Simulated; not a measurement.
# BeB₂: a line through a two-coordinate scan

The task here is to estimate one member of a computed series from the others.

Computed with an electronic-structure code (DFT LDA+D3(BJ), scalar-relativistic, plane waves, PAW, unless a step's input says otherwise).

16 further runs of the same task are left out: 16 set aside as unsound or not needed.

### The structure to begin with

Symmetry: P6/mmm, No. 191, hexagonal system. The conventional cell has a = 2.874 Å, b = 2.874 Å, c = 2.773 Å, α = 90.00°, β = 90.00°, γ = 120.00°. Around Be (site symmetry 6/mmm) lie 12 B at 2.16 Å. B (site symmetry -6m2) is surrounded by 3 B at 1.66 Å and 6 Be at 2.16 Å.

Coordinates:

```
Be B
1.0
     2.87412    0.00000    0.00000
    -1.43706    2.48906    0.00000
     0.00000    0.00000    2.77345
Be B
1 2
Direct
  0.00000 0.00000 0.00000
  0.33333 0.66667 0.50000
  0.66667 0.33333 0.50000
```

It goes back to an entry of the Materials Project, which need not be the stable form.

It is the result of an earlier relaxation at this level (volume 6.61 Å³/atom; gap on the mesh: none (metal)).

### Plan of the line

The energy is mapped over two homogeneous strains (x along [1 0 0], y along [1 2 0], z along [0 0 1] of the conventional cell).

The axes are (1) strain +e along x and -e along y: 7 values from −15 to 15 %; (2) strain +e along z and -e/2 along x and y: 7 values from −11.0 %.

Nothing else is relaxed (fractional coordinates fixed). Energies count from the relaxed crystal. Points are written as (first, second).

Set-up of the first run:

input.yaml reads:

```yaml
crystal:
  lattice:
    - [2.548336606, 0.0, 0.0]
    - [-1.274168303, 2.9536419638, 0.0]
    - [0.0, 0.0, 2.5701589888]
  atoms:
    - { symbol: Be, position: [0.0, 0.0, 0.0] }
    - { symbol: B, position: [0.3333333333, 0.6666666667, 0.5] }
    - { symbol: B, position: [0.6666666667, 0.3333333333, 0.5] }
basis:
  ecutwfc: 520.0
kpoints:
  mp_grid: { grid: [15, 15, 14] }
hamiltonian:
  xc: lda
  pseudopotentials: { kind: paw }
  dispersion: d3bj
scf:
  occupations: { method: gaussian, width: 0.15 }
output:
  forces: true
  stress: true
  eigenvalues: true
```

The run is started by

```console
dft run input.yaml --threads 1 --pin off --max-ram 2048MiB --backend cpu --events-out ev --progress --plain --runs-dir out
```

Among the steps run: Point (−15 %, −7.3 %); Grid point (−10 %, −7.3 %); Grid point (−5 %, −7.3 %); Point (0 %, −7.3 %); The run at (10 %, −7.3 %); Grid point (15 %, −7.3 %).

One table of the session follows, with a row left open; its other results are not shown here.

```
strain +e along x and -e along y (%)  energy (meV/atom)  slope (meV/atom per %)  pressure (GPa)  largest force on an atom (eV/Å)
                                 −15                494                     −46             5.9                             1.24
                                 −10                275                     −39            −1.7                             0.58
                                  −5                120                     −22            −7.2                             0.29
                                   0                 65                       0            −9.3                             0.00
                                   5                122                      23            −6.9                             0.55
                                  10                  ?                       ?               ?                                ?
                                  15                567                      67            17.2                             3.36
```

**Question.** Estimate the row for strain +e along x and -e along y (%) = 10.

Worked estimate for «energy (meV/atom)». A straight line through the neighbours (5, 122) and (15, 567) gives 122 + (567 − 122) × (10 − 5) / (15 − 5) = 344; a parabola fitted to 3 rows on both sides gives 289.

The run gave: energy (meV/atom): 291; slope (meV/atom per %): 44; pressure (GPa): 1.9; largest force on an atom (eV/Å): 1.55. In «energy (meV/atom)» the line misses by +53 and the parabola by -2.

Energies count from the relaxed crystal. Rows without a step come from runs not printed here or follow by symmetry. Slopes come from the forces (and the stress, where the cell changes), not from differences of energies.

In words: The lowest point of the line is at 0 %, 65 meV/atom from the zero. Energies and slopes round the minimum, fitted together, put the minimum at 0.0 %, with a curvature of about 4.5 meV/atom per %². Divided by the reference volume, that is a stiffness of about 1100 GPa for this pattern of strain, with the ions clamped. The highest point computed, at 15 %, lies 502 meV/atom above the lowest. This is one cut through a surface in two coordinates; the map's lowest point lies off it. A rigid map gives upper bounds: relaxing the other coordinates can only lower a point.

Caveats from the session: Warnings in the runs' records: dispersion damping borrowed.

Timing: 8 timed runs behind this (inputs of 3 atoms) took 4.8 s to 9.3 min of wall time each (median 14 s), on one thread of Arm Neoverse N1. Among them: LDA+D3(BJ) single point (6 runs), 4.8 to 16 s each; LDA+D3(BJ) cell relaxation, 32 s. The times give a sense of scale, and aren't a controlled comparison. The hosts were shared, so the times are rough. The program was a development build.
